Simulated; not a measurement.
# TmSi2: the cost of one run

Method: DFT PBE, scalar-relativistic, plane waves, PAW; 4f electrons in the core of a trivalent norm-conserving potential.

## (1) Starting point

The structure is cubic, space group Fm-3m (No. 225). The conventional cell has a = 7.364 Å, b = 7.364 Å, c = 7.364 Å, α = 90.00°, β = 90.00°, γ = 90.00°. Tm (site symmetry m-3m) has 8 Si at 3.19 Å in its first shell of neighbours. Si (site symmetry -43m) has 4 Tm at 3.19 Å in its first shell of neighbours.

As a file:

```cif
data_structure
_symmetry_space_group_name_H-M 'Fm-3m'
_symmetry_Int_Tables_number 225
_cell_length_a 7.3635
_cell_length_b 7.3635
_cell_length_c 7.3635
_cell_angle_alpha 90.000
_cell_angle_beta 90.000
_cell_angle_gamma 90.000
_cell_volume 399.26
loop_
_atom_site_label
_atom_site_type_symbol
_atom_site_symmetry_multiplicity
_atom_site_Wyckoff_symbol
_atom_site_fract_x
_atom_site_fract_y
_atom_site_fract_z
_atom_site_occupancy
Tm1 Tm 4 a 0.00000 0.00000 0.00000 1
Si1 Si 8 c 0.25000 0.75000 0.75000 1
```

Recipe of the guess: random cell by space group and Wyckoff sites (Fm-3m, No. 225). Its size is a rough estimate.

## (2) The guess as it stands, on a coarse mesh

input.yaml

```yaml
crystal:
  lattice:
    - [0.0, 3.6817728, 3.6817728]
    - [3.6817728, 0.0, 3.6817728]
    - [3.6817728, 3.6817728, 0.0]
  atoms:
    - { symbol: Tm, position: [0.0, 0.0, 0.0] }
    - { symbol: Si, position: [0.25, 0.25, 0.25] }
    - { symbol: Si, position: [0.75, 0.75, 0.75] }
basis:
  ecutwfc: 690
kpoints:
  mp_grid: { grid: [4, 4, 4] }
hamiltonian:
  xc: pbe
  pseudopotentials:
    kind: paw
    paw: { Tm: "pseudopotentials/pbe/nc/lanthanide_3plus/Tm.nc.paw" }
scf:
  occupations: { method: gaussian, width: 0.1 }
  lower_state_search: "off"
output:
  forces: true
  stress: true
  eigenvalues: true
```

On the command line:

```sh
> dft run input.yaml --threads 1 --pin off --max-ram 2560MiB --backend cpu --events-out ev --progress --plain --runs-dir out
```

**Question.** How long does this run take on 1 thread of Intel Xeon at 2.50GHz (Skylake/Cascade Lake), shared host, and how much memory does it need?

About 3.8 s, with a peak of 0.37 GiB.
